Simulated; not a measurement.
# Ba: one candidate structure

Where does Ba go from the start given, samarium (9R) type (R-3m, No. 166)?

Computed with an electronic-structure code (DFT PBE, scalar-relativistic, plane waves, PAW, unless a step's input says otherwise).

## Step 1: Starting point

The structure is trigonal, space group R-3m (No. 166). The conventional cell has a = 4.766 Å, b = 4.766 Å, c = 34.551 Å, α = 90.00°, β = 90.00°, γ = 120.00°.

As a file:

```xyz
3
Lattice="2.3830 1.3758 11.5171 -2.3830 1.3758 11.5171 0.0000 -2.7517 11.5171" Properties=species:S:1:pos:R:3 pbc="T T T"
Ba    0.0000    0.0000    0.0000
Ba    0.0000    0.0000    7.6780
Ba    0.0000    0.0000   26.8733
```

## Step 2: Quick check of gap, pressure and forces

Contents of input.yaml:

```yaml
crystal:
  lattice:
    - [2.3830393463, 1.375848408, 11.5170796307]
    - [-2.3830393463, 1.375848408, 11.5170796307]
    - [0.0, -2.7516968162, 11.5170796307]
  atoms:
    - { symbol: Ba, position: [0.0, 0.0, 0.0] }
    - { symbol: Ba, position: [0.22222, 0.22222, 0.22222] }
    - { symbol: Ba, position: [0.77778, 0.77778, 0.77778] }
basis:
  ecutwfc: 420
kpoints:
  mp_grid: { grid: [6, 6, 6] }
hamiltonian:
  xc: pbe
scf:
  occupations: { method: gaussian, width: 0.1 }
  lower_state_search: "off"
output:
  forces: true
  stress: true
  eigenvalues: true
```

Log (excerpt; [...] marks lines left out):

```text
Warning: RAYON_NUM_THREADS=1 ignored (pool sized by the plan → 1); use --threads N
[...]
Pseudopotentials: kind: paw
Pseudopotential: Ba, paw, valence charge 10, recommended cutoff 420 eV (normal), Ba.paw
Functional definition: PBE
[...]
Crystal: 3 atoms, lattice volume = 226.566 Å³
Basis set: ecut = 420 eV, 4407 PW (Γ), FFT grids on a1−a3, a2−a3, a3, exchange–correlation on 64×64×160 points (8 copies of the dense FFT grid, shifted against one another)
Bands: 19, of which v1, the nominal top of the filled ones, is band 15 counted from 1 (14 counted from 0)
Symmetry: 12 space group operations
Space group: R-3m (ITA 166), of the structure as read, at distance tolerance 6.1e-5 Å
k-points: 32 of 216
[...]
SCF iter   1: F=—  HF=-17848.433202 eV  |F-HF|=—  |Δ(HF+E_count)|=         —  Δρ=1.15e-3  dr2=6.40e-3  ethr=1.77e-3  ⟨swp⟩=6.6  Hψ=3409  notcnv=0
[...]
SCF iter   6: F=-17848.432372 eV  HF=-17848.432372 eV  |F-HF|=1.75e-8  |Δ(HF+E_count)|=   2.32e-7  Δρ=3.36e-6  dr2=2.82e-8  ethr=3.33e-10  ⟨swp⟩=7.9  Hψ=3506  notcnv=0
[...]
SCF converged after 6 iterations
Free energy (F): -17848.432372 eV
[...]
E sigma→0 (E₀):  -17848.414323 eV
Entropy (-TS):   -0.036100 eV (-12.033 meV/atom)
Fermi energy:    4.654415 eV
[...]
--- Forces (eV/Å), atoms counted from 1 ---
  atom   1  Ba    -0.00000000     0.00000000    -0.00000000
  atom   2  Ba    -0.00000000     0.00000000    -0.00541932
  atom   3  Ba    -0.00000000    -0.00000000     0.00541932
[...]
--- Stress (GPa, compression-positive) ---
       -1.130001       0.000000       0.000000
        0.000000      -1.130001      -0.000000
        0.000000      -0.000000      -0.915462
  P = ⅓ Tr σ = -1.0585 GPa (-10.585 kbar)
--- Band table (eV; the first three rows and the last of 32) ---
  k-point 0: bands = ["-24.5992", "-24.5861", "-24.5839", "-9.8180", "-9.8175", "-9.6563", "-9.6563", "-9.6522", "-9.6522", "-9.6262", "-9.6262", "-9.6230", "1.9550", "3.2572", "3.2610", "5.3095", "5.3252", "6.1016", "6.1016"]
[...]
```

It took 5.3 s on 1 thread of an x86-64 CPU, shared host; peak memory 0.54 GiB.

Read-out: pressure -1.1 GPa, largest force 0.01 eV/Å, gap on this mesh none (metal). The gap decides the next run's mesh: 12×12×12 points.

## Step 3: The relaxation

Changes to input.yaml since step 2:

```diff
@@ -12,3 +12,3 @@
 kpoints:
-  mp_grid: { grid: [6, 6, 6] }
+  mp_grid: { grid: [12, 12, 12] }
 hamiltonian:
@@ -17,3 +17,2 @@
   occupations: { method: gaussian, width: 0.1 }
-  lower_state_search: "off"
 output:
@@ -22 +21,6 @@
   eigenvalues: true
+relax:
+  adjacent_minimum: "off"
+  f_tol: 0.01
+  max_steps: 80
+  cell: { stress_tol: 0.05 }
```

Log:

```text
Warning: RAYON_NUM_THREADS=1 ignored (pool sized by the plan → 1); use --threads N
basis.fft_grid_basis auto: the FFT boxes are laid along the combinations [[1, 0, -1], [0, 1, -1], [0, 0, 1]] of the cell's own vectors, 4.766, 4.766 and 11.841 Å long. The dense box has 32×32×80 points. Along the cell's own vectors, as sized, it would have 80×80×80, 6.25 times as many. Of the 12 symmetry operations that the crystal satisfies within crystal.symmetry.tolerance (time reversal apart; of a slab, those that keep its plane) the dense box along the cell's own vectors carries 12, and the one as laid loses 8 of those. basis.fft_grid_basis: typed keeps the cell's own vectors: state it where this run's energies or levels are differenced outside the engine with another run's, or held beside a run that keeps those vectors.
Engine: dft, x86_64-unknown-linux-gnu
[... 3 set-up lines as earlier in the session ...]
  parameter kappa = 0.804
  parameter beta = 0.06672455060314922
  exchange = pbe_x(kappa = kappa, mu = beta*pi^2/3)
  correlation = pbe_c(beta = beta)
Crystal: 3 atoms, lattice volume = 226.566 Å³
Basis set: ecut = 420 eV, 4407 PW (Γ), FFT grids on a1−a3, a2−a3, a3, exchange–correlation on 64×64×160 points (8 copies of the dense FFT grid, shifted against one another)
Bands: 19, of which v1, the nominal top of the filled ones, is band 15 counted from 1 (14 counted from 0)
[... 2 set-up lines as earlier in the session ...]
k-points: 189 of 1728
Non-local potential: Ba, projectors of the file, l = 0: 3, l = 1: 2, l = 2: 2, l = 3: 2
PAW form: soft (Blöchl's): semilocal exchange-correlation on the pseudo side does not see the compensation charge
PAW one-centre angular grid: Ba, 194 points (default); XC on 64 Gauss nodes
Initial density: superposition of atomic densities (neutral atoms: chi_scale 0, normalization atom), corrected by the library's trained network
Initial wavefunctions: pseudopotential atomic-orbital guess
Functional: x = pbe(κ = 0.804, μ = 0.2195149727645171), c = pbe(β = 0.06672455060314922)
SCF iter   1: F=—  HF=-17848.450426 eV  |F-HF|=—  |Δ(HF+E_count)|=         —  Δρ=1.33e-3  dr2=9.05e-3  ethr=1.77e-3  ⟨swp⟩=6.5  Hψ=20047  notcnv=0
preconditioner: auto → Kerker (q_TF=auto, 1.948 Å⁻¹)  [metal: Δε(μ)=0.005 eV  Ē_g=1.367 eV  σ=0.100 eV  W_gap=0.03  n_scr=30 (ndim 8)  ℏωp=6.0 eV  f_vac=0.000  D(μ)=5.55/eV (n_scr^D=36)]
SCF iter   2: F=—  HF=-17848.449929 eV  |F-HF|=—  |Δ(HF+E_count)|=   4.97e-4  Δρ=9.36e-4  dr2=5.01e-3  ethr=3.02e-5  ⟨swp⟩=2.5  Hψ=7811  notcnv=0
SCF iter   3: F=—  HF=-17848.449355 eV  |F-HF|=—  |Δ(HF+E_count)|=   5.74e-4  Δρ=2.53e-4  dr2=4.16e-4  ethr=1.67e-5  ⟨swp⟩=1.0  Hψ=3598  notcnv=0
SCF iter   4: F=—  HF=-17848.449303 eV  |F-HF|=—  |Δ(HF+E_count)|=   5.16e-5  Δρ=8.96e-5  dr2=1.22e-5  ethr=1.39e-6  ⟨swp⟩=2.1  Hψ=4194  notcnv=0
SCF iter   5: F=—  HF=-17848.449355 eV  |F-HF|=—  |Δ(HF+E_count)|=   5.23e-5  Δρ=1.95e-5  dr2=7.66e-7  ethr=4.05e-8  ⟨swp⟩=2.4  Hψ=6105  notcnv=0
SCF iter   6: F=-17848.449356 eV  HF=-17848.449356 eV  |F-HF|=1.47e-8  |Δ(HF+E_count)|=   1.99e-7  Δρ=3.40e-6  dr2=3.89e-8  ethr=3.33e-10  ⟨swp⟩=8.0  Hψ=22491  notcnv=0
SCF 1 converged in 6 iterations: F = -17848.449356 eV  dr2 = 3.89e-8
relax step   1: F+E_penalty+E_count = -17848.44935558 eV  Δ(F+E_penalty+E_count) = +0.000e0 eV  max|allowed force component| = 3.712e-3 eV/Å  Δτ_max = 0.0000 Å  P = -1.080 GPa  Ω = 226.566 Å³  (6 SCF iters, dr2 threshold 1.00e-7 eV, accepted)
Crystal: 3 atoms, lattice volume = 218.085 Å³
Basis set: ecut = 420 eV, 4263 PW (Γ), FFT grids on a1−a3, a2−a3, a3, exchange–correlation on 64×64×160 points (8 copies of the dense FFT grid, shifted against one another)
Initial density: handed on by an earlier stage of this run
Initial wavefunctions: those handed on with the density
iter 1 solved again at ethr=1.24e-6 eV; its pass at ethr=3.10e-3 eV (dr2=3.71e-4 eV) is discarded
SCF iter   1: F=—  HF=-17848.502219 eV  |F-HF|=—  |Δ(HF+E_count)|=         —  Δρ=4.12e-4  dr2=3.70e-4  ethr=1.24e-6  ⟨swp⟩=3.0  Hψ=26936  notcnv=0
preconditioner: auto → Kerker (q_TF=auto, 1.960 Å⁻¹)  [metal: Δε(μ)=0.003 eV  Ē_g=1.377 eV  σ=0.100 eV  W_gap=0.02  n_scr=30 (ndim 8)  ℏωp=6.2 eV  f_vac=0.000  D(μ)=5.50/eV (n_scr^D=42)]
SCF iter   2: F=—  HF=-17848.502300 eV  |F-HF|=—  |Δ(HF+E_count)|=   8.03e-5  Δρ=2.52e-4  dr2=1.46e-4  ethr=1.23e-6  ⟨swp⟩=1.0  Hψ=3591  notcnv=0
SCF iter   3: F=—  HF=-17848.502416 eV  |F-HF|=—  |Δ(HF+E_count)|=   1.17e-4  Δρ=3.65e-5  dr2=6.18e-6  ethr=4.88e-7  ⟨swp⟩=2.2  Hψ=4658  notcnv=0
SCF iter   4: F=-17848.502418 eV  HF=-17848.502418 eV  |F-HF|=3.97e-9  |Δ(HF+E_count)|=   1.72e-6  Δρ=6.87e-6  dr2=2.16e-7  ethr=1.00e-9  ⟨swp⟩=6.0  Hψ=23192  notcnv=0
SCF 2 converged in 4 iterations: F = -17848.502418 eV  dr2 = 2.16e-7
relax step   2: F+E_penalty+E_count = -17848.50241800 eV  Δ(F+E_penalty+E_count) = -5.306e-2 eV  max|allowed force component| = 4.692e-3 eV/Å  Δτ_max = 0.0009 Å  P = -0.883 GPa  Ω = 218.085 Å³  energy of the carried Pulay correction = +6.600e-5 eV  (4 SCF iters, dr2 threshold 3.00e-7 eV, accepted)
Crystal: 3 atoms, lattice volume = 190.359 Å³
Basis set: ecut = 420 eV, 3703 PW (Γ), FFT grids on a1−a3, a2−a3, a3, exchange–correlation on 64×64×160 points (8 copies of the dense FFT grid, shifted against one another)
iter 1 solved again at ethr=3.69e-5 eV; its pass at ethr=3.10e-3 eV (dr2=1.11e-2 eV) is discarded
SCF iter   1: F=—  HF=-17848.581669 eV  |F-HF|=—  |Δ(HF+E_count)|=         —  Δρ=1.72e-3  dr2=1.12e-2  ethr=3.69e-5  ⟨swp⟩=1.7  Hψ=26529  notcnv=0
preconditioner: auto → Kerker (q_TF=auto, 2.005 Å⁻¹)  [metal: Δε(μ)=0.007 eV  Ē_g=1.429 eV  σ=0.100 eV  W_gap=0.04  n_scr=30 (ndim 8)  ℏωp=6.6 eV  f_vac=0.000  D(μ)=5.05/eV (n_scr^D=36)]
SCF iter   2: F=—  HF=-17848.581861 eV  |F-HF|=—  |Δ(HF+E_count)|=   1.93e-4  Δρ=1.03e-3  dr2=3.57e-3  ethr=3.69e-5  ⟨swp⟩=1.0  Hψ=3591  notcnv=0
SCF iter   3: F=—  HF=-17848.582271 eV  |F-HF|=—  |Δ(HF+E_count)|=   4.10e-4  Δρ=1.38e-4  dr2=9.09e-5  ethr=1.19e-5  ⟨swp⟩=2.6  Hψ=5428  notcnv=0
SCF iter   4: F=—  HF=-17848.582343 eV  |F-HF|=—  |Δ(HF+E_count)|=   7.14e-5  Δρ=4.05e-5  dr2=1.38e-5  ethr=3.03e-7  ⟨swp⟩=2.6  Hψ=5552  notcnv=0
SCF iter   5: F=—  HF=-17848.582343 eV  |F-HF|=—  |Δ(HF+E_count)|=   3.04e-7  Δρ=1.20e-5  dr2=8.28e-7  ethr=4.59e-8  ⟨swp⟩=1.8  Hψ=3874  notcnv=0
SCF iter   6: F=-17848.582343 eV  HF=-17848.582343 eV  |F-HF|=1.07e-8  |Δ(HF+E_count)|=   5.34e-8  Δρ=2.65e-6  dr2=4.23e-8  ethr=1.00e-9  ⟨swp⟩=7.4  Hψ=20842  notcnv=0
SCF 3 converged in 6 iterations: F = -17848.582343 eV  dr2 = 4.23e-8
relax step   3: F+E_penalty+E_count = -17848.58234297 eV  Δ(F+E_penalty+E_count) = -7.992e-2 eV  max|allowed force component| = 1.072e-2 eV/Å  Δτ_max = 0.0135 Å  P = +0.061 GPa  Ω = 190.359 Å³  energy of the carried Pulay correction = +3.006e-4 eV  (6 SCF iters, dr2 threshold 3.00e-7 eV, accepted)
Crystal: 3 atoms, lattice volume = 191.987 Å³
Basis set: ecut = 420 eV, 3787 PW (Γ), FFT grids on a1−a3, a2−a3, a3, exchange–correlation on 64×64×160 points (8 copies of the dense FFT grid, shifted against one another)
iter 1 solved again at ethr=2.51e-5 eV; its pass at ethr=3.10e-3 eV (dr2=7.54e-3 eV) is discarded
SCF iter   1: F=—  HF=-17848.583116 eV  |F-HF|=—  |Δ(HF+E_count)|=         —  Δρ=4.57e-4  dr2=7.76e-3  ethr=2.51e-5  ⟨swp⟩=2.6  Hψ=22337  notcnv=0
preconditioner: auto → Kerker (q_TF=auto, 2.002 Å⁻¹)  [metal: Δε(μ)=0.007 eV  Ē_g=1.421 eV  σ=0.100 eV  W_gap=0.04  n_scr=30 (ndim 8)  ℏωp=6.6 eV  f_vac=0.000  D(μ)=5.08/eV (n_scr^D=36)]
SCF iter   2: F=—  HF=-17848.582715 eV  |F-HF|=—  |Δ(HF+E_count)|=   4.01e-4  Δρ=2.48e-4  dr2=1.92e-3  ethr=2.51e-5  ⟨swp⟩=1.0  Hψ=3591  notcnv=0
SCF iter   3: F=—  HF=-17848.582564 eV  |F-HF|=—  |Δ(HF+E_count)|=   1.51e-4  Δρ=4.31e-5  dr2=1.46e-5  ethr=6.40e-6  ⟨swp⟩=1.5  Hψ=3725  notcnv=0
SCF iter   4: F=—  HF=-17848.582608 eV  |F-HF|=—  |Δ(HF+E_count)|=   4.38e-5  Δρ=8.99e-6  dr2=5.38e-7  ethr=4.88e-8  ⟨swp⟩=2.8  Hψ=6526  notcnv=0
SCF iter   5: F=—  HF=-17848.582608 eV  |F-HF|=—  |Δ(HF+E_count)|=   7.19e-9  Δρ=2.94e-6  dr2=4.28e-8  ethr=1.79e-9  ⟨swp⟩=2.0  Hψ=4983  notcnv=0
SCF iter   6: F=-17848.582608 eV  HF=-17848.582608 eV  |F-HF|=5.31e-10  |Δ(HF+E_count)|=   1.28e-9  Δρ=6.83e-7  dr2=2.51e-9  ethr=6.85e-11  ⟨swp⟩=6.6  Hψ=18823  notcnv=0
SCF 4 converged in 6 iterations: F = -17848.582608 eV  dr2 = 2.51e-9
relax step   4: F+E_penalty+E_count = -17848.58260799 eV  Δ(F+E_penalty+E_count) = -2.650e-4 eV  max|allowed force component| = 1.819e-2 eV/Å  Δτ_max = 0.0161 Å  P = -0.009 GPa  Ω = 191.987 Å³  energy of the carried Pulay correction = +2.859e-4 eV  (6 SCF iters, dr2 threshold 2.05e-8 eV, accepted)
Crystal: 3 atoms, lattice volume = 191.761 Å³
iter 1 solved again at ethr=8.52e-6 eV; its pass at ethr=3.10e-3 eV (dr2=2.56e-3 eV) is discarded
SCF iter   1: F=—  HF=-17848.582963 eV  |F-HF|=—  |Δ(HF+E_count)|=         —  Δρ=2.67e-4  dr2=2.88e-3  ethr=8.52e-6  ⟨swp⟩=2.0  Hψ=20387  notcnv=0
preconditioner: auto → Kerker (q_TF=auto, 2.003 Å⁻¹)  [metal: Δε(μ)=0.010 eV  Ē_g=1.422 eV  σ=0.100 eV  W_gap=0.06  n_scr=30 (ndim 8)  ℏωp=6.6 eV  f_vac=0.000  D(μ)=5.08/eV (n_scr^D=36)]
SCF iter   2: F=—  HF=-17848.582817 eV  |F-HF|=—  |Δ(HF+E_count)|=   1.46e-4  Δρ=1.43e-4  dr2=7.28e-4  ethr=8.52e-6  ⟨swp⟩=1.0  Hψ=3591  notcnv=0
SCF iter   3: F=—  HF=-17848.582763 eV  |F-HF|=—  |Δ(HF+E_count)|=   5.47e-5  Δρ=2.42e-5  dr2=4.58e-6  ethr=2.43e-6  ⟨swp⟩=1.6  Hψ=3760  notcnv=0
SCF iter   4: F=—  HF=-17848.582805 eV  |F-HF|=—  |Δ(HF+E_count)|=   4.28e-5  Δρ=5.63e-6  dr2=1.26e-7  ethr=1.53e-8  ⟨swp⟩=2.7  Hψ=5697  notcnv=0
SCF iter   5: F=-17848.582805 eV  HF=-17848.582805 eV  |F-HF|=3.27e-10  |Δ(HF+E_count)|=   6.24e-9  Δρ=1.90e-6  dr2=1.62e-8  ethr=6.89e-11  ⟨swp⟩=7.1  Hψ=20941  notcnv=0
SCF 5 converged in 5 iterations: F = -17848.582805 eV  dr2 = 1.62e-8
relax step   5: F+E_penalty+E_count = -17848.58280540 eV  Δ(F+E_penalty+E_count) = -1.974e-4 eV  max|allowed force component| = 7.336e-4 eV/Å  Δτ_max = 0.0097 Å  P = -0.001 GPa  Ω = 191.761 Å³  energy of the carried Pulay correction = +2.879e-4 eV  (5 SCF iters, dr2 threshold 2.07e-8 eV, accepted)
Basis set: ecut = 420 eV, 3787 PW (Γ), FFT grids on a1−a3, a2−a3, a3, exchange–correlation on 60×60×160 points (8 copies of the dense FFT grid, shifted against one another)
Initial wavefunctions: pseudopotential atomic-orbital guess (no wavefunctions were taken with the density)
iter 1 solved again at ethr=3.62e-8 eV; its pass at ethr=3.10e-3 eV (dr2=1.08e-5 eV) is discarded
SCF iter   1: F=—  HF=-17848.582448 eV  |F-HF|=—  |Δ(HF+E_count)|=         —  Δρ=4.42e-5  dr2=3.68e-7  ethr=3.62e-8  ⟨swp⟩=4.2  Hψ=33024  notcnv=0
preconditioner: auto → Kerker (q_TF=auto, 2.003 Å⁻¹)  [metal: Δε(μ)=0.008 eV  Ē_g=1.421 eV  σ=0.100 eV  W_gap=0.05  n_scr=30 (ndim 8)  ℏωp=6.6 eV  f_vac=0.000  D(μ)=5.07/eV (n_scr^D=36)]
SCF iter   2: F=—  HF=-17848.582486 eV  |F-HF|=—  |Δ(HF+E_count)|=   3.82e-5  Δρ=2.32e-5  dr2=1.05e-7  ethr=1.23e-9  ⟨swp⟩=2.2  Hψ=6315  notcnv=0
SCF iter   3: F=—  HF=-17848.582487 eV  |F-HF|=—  |Δ(HF+E_count)|=   6.89e-7  Δρ=8.17e-7  dr2=2.06e-9  ethr=3.51e-10  ⟨swp⟩=2.0  Hψ=6461  notcnv=0
SCF iter   4: F=—  HF=-17848.582487 eV  |F-HF|=—  |Δ(HF+E_count)|=  2.07e-10  Δρ=2.85e-7  dr2=3.87e-10  ethr=6.88e-12  ⟨swp⟩=1.1  Hψ=3614  notcnv=0
SCF iter   5: F=-17848.582487 eV  HF=-17848.582487 eV  |F-HF|=7.28e-12  |Δ(HF+E_count)|=    0.00e0  Δρ=7.07e-8  dr2=1.24e-11  ethr=1.00e-12  ⟨swp⟩=5.9  Hψ=19865  notcnv=0
SCF 6 converged in 5 iterations: F = -17848.582487 eV  dr2 = 1.24e-11
relax step   6: F+E_penalty+E_count = -17848.58248697 eV  Δ(F+E_penalty+E_count) = +3.184e-4 eV  max|allowed force component| = 7.192e-4 eV/Å  Δτ_max = 0.0000 Å  P = -0.001 GPa  Ω = 191.761 Å³  stress off target by 1.26e-3 GPa  SCF on the basis re-selected at this cell (its energy is not comparable with the rows above)  (5 SCF iters)
basis re-selected at this cell: Δ(F+E_penalty+E_count) = +3.184e-4 eV, ΔP = -0.000 GPa vs the last step (what re-selecting the basis moved, of the pressure what is left beyond the Pulay correction that the steps carried, after the strain that the cell walked since its last selection, with what the two solves' SCF thresholds leave and, on support functions, any second-order correction that the steps lacked; it is no measure of the basis error at this ecutwfc). The dense FFT grid was sized anew with the basis: this SCF ran on 30×30×80 points, the steps before it on 32×32×80, so part of this shift can come from that change (see relax.cell in the input reference). This SCF's stress stands 1.26e-3 GPa from its target on what of the cell is left free (relax.cell.stress_tol is 5.00e-2 GPa) and its largest allowed force component is 7.19e-4 eV/Å (relax.f_tol is 1.00e-2 eV/Å): within both
SCF converged after 5 iterations
Free energy (F): -17848.582487 eV
Harris-Foulkes:  -17848.582487 eV  (|F-HF|=7.28e-12)
Internal energy: -17848.557138 eV  (E = F + TS)
E sigma→0 (E₀):  -17848.569812 eV
Entropy (-TS):   -0.025349 eV (-8.450 meV/atom)
Fermi energy:    5.776597 eV
--- Per-component energies (eV) ---
  E_band       = -258.100736
  E_kinetic    = 498.934879
  E_local      = -1142.967854  (includes V_loc(G=0)·N_el)
  E_nonlocal   = 171.309465
  E_hartree    = 361.185754
  E_xc         = -499.310162
  E_vxc        = -400.440047  (∫ρ·V_xc dr)
  E_paw        = -15677.485459  (= ΣΔE_a)
  E_vpaw       = -107.308607  (= ΣTr[D̂ρ^β])
  E_aug_tail   = -0.000005  (compensation charges beyond the density's cutoff)
  E_ewald      = -1560.223755
  E_smearing   = -0.025349  (= −TS)
  E_closure    = 0.000000  (closes the sum)
  Σ components = -17848.582487   (vs F -17848.582487, Δ=0.00e0)
--- Forces (eV/Å), atoms counted from 1 ---
  atom   1  Ba     0.00000000     0.00000000    -0.00000000
  atom   2  Ba     0.00000000     0.00000000    -0.00071915
  atom   3  Ba    -0.00000000    -0.00000000     0.00071915
  max |Σ_I F_I| component: 5.78e-19 eV/Å
--- Stress (GPa, compression-positive) ---
       -0.001255       0.000000       0.000000
        0.000000      -0.001255      -0.000000
        0.000000      -0.000000       0.000124
  P = ⅓ Tr σ = -0.0008 GPa (-0.008 kbar)
--- Band table (eV; the first three rows and the last of 189) ---
  k-point 0: bands = ["-23.1466", "-23.1207", "-23.1152", "-8.4437", "-8.4420", "-8.1570", "-8.1570", "-8.1511", "-8.1511", "-8.1101", "-8.1101", "-8.1097", "2.9894", "4.4073", "4.4124", "6.5687", "6.6094", "7.4267", "7.4267"]
  k-point 1: bands = ["-23.1443", "-23.1195", "-23.1136", "-8.4488", "-8.4290", "-8.1800", "-8.1686", "-8.1637", "-8.1571", "-8.1351", "-8.1137", "-8.1132", "3.0988", "4.4610", "4.5573", "6.4845", "6.5388", "7.2662", "7.2890"]
  k-point 2: bands = ["-23.1381", "-23.1159", "-23.1096", "-8.4456", "-8.4163", "-8.2397", "-8.2130", "-8.2002", "-8.1812", "-8.1734", "-8.1240", "-8.1235", "3.4091", "4.6673", "4.8780", "6.2939", "6.3661", "6.9065", "7.0226"]
  k-point 188: bands = ["-23.1397", "-23.1345", "-23.1083", "-8.5466", "-8.2288", "-8.2207", "-8.1685", "-8.1685", "-8.1284", "-8.1284", "-8.1214", "-8.1214", "3.4470", "3.4489", "4.8056", "6.7581", "7.0364", "7.0374", "7.4231"]
--- Relaxed structure (5 steps of the walk, 5 accepted, 1 SCFs on fresh bases) ---
  F+E_penalty+E_count = -17848.58248697 eV   max|allowed force component| = 7.192e-4 eV/Å   (the final SCF, on the basis selected at the relaxed cell)
  cell:  # Å, volume = 191.7611 Å³
    - [2.242207206310693, 1.2945389341105293, 11.01078726701842]
    - [-2.242207206310693, 1.2945389341105293, 11.01078726701842]
    - [1.0396420094282176e-33, -2.589077868316662, 11.01078726700718]
  atoms:
    - { symbol: Ba, position: [1.673575759388164e-20, 1.673575759388218e-20, 1.6735757593225928e-20] }
    - { symbol: Ba, position: [0.22198754426485456, 0.22198754426485456, 0.22198754426485462] }
    - { symbol: Ba, position: [0.7780124557351454, 0.7780124557351454, 0.7780124557351455] }
```

Wall time 2.9 min (1 thread of an x86-64 CPU, shared host); peak memory 1 GiB.

Step by step:

```csv
step,E - E(step 1) (eV/cell),largest force component (eV/Å),pressure (GPa),volume (Å³)
1,0.0000,0.0037,-1.08,226.57
2,-0.0531,0.0047,-0.88,218.09
3,-0.1330,0.0107,0.06,190.36
4,-0.1333,0.0182,-0.01,191.99
5,-0.1334,0.0007,0.00,191.76
6,-0.1331,0.0007,0.00,191.76
```

Step 1 is the start. Step 6 repeats the geometry before it on a plane-wave basis chosen anew for that cell, so its energy need not be comparable with the rows above.

Lengths and angles in the start's conventional setting:

|  | before | after | change |
| --- | --- | --- | --- |
| a (Å) | 4.766 | 4.484 | -5.9 % |
| b (Å) | 4.766 | 4.484 | -5.9 % |
| c (Å) | 34.551 | 33.032 | -4.4 % |
| volume (Å³/atom) | 75.52 | 63.92 | -15.4 % |
| shortest distance (Å) | 4.723 | 4.479 | -5.2 % |
| space group (0.01 Å) | R-3m | R-3m | same |

Forces and stress were held to the start's 12 operations: a distortion of lower symmetry was not tested.

(Part 1 of 2 ends here.)
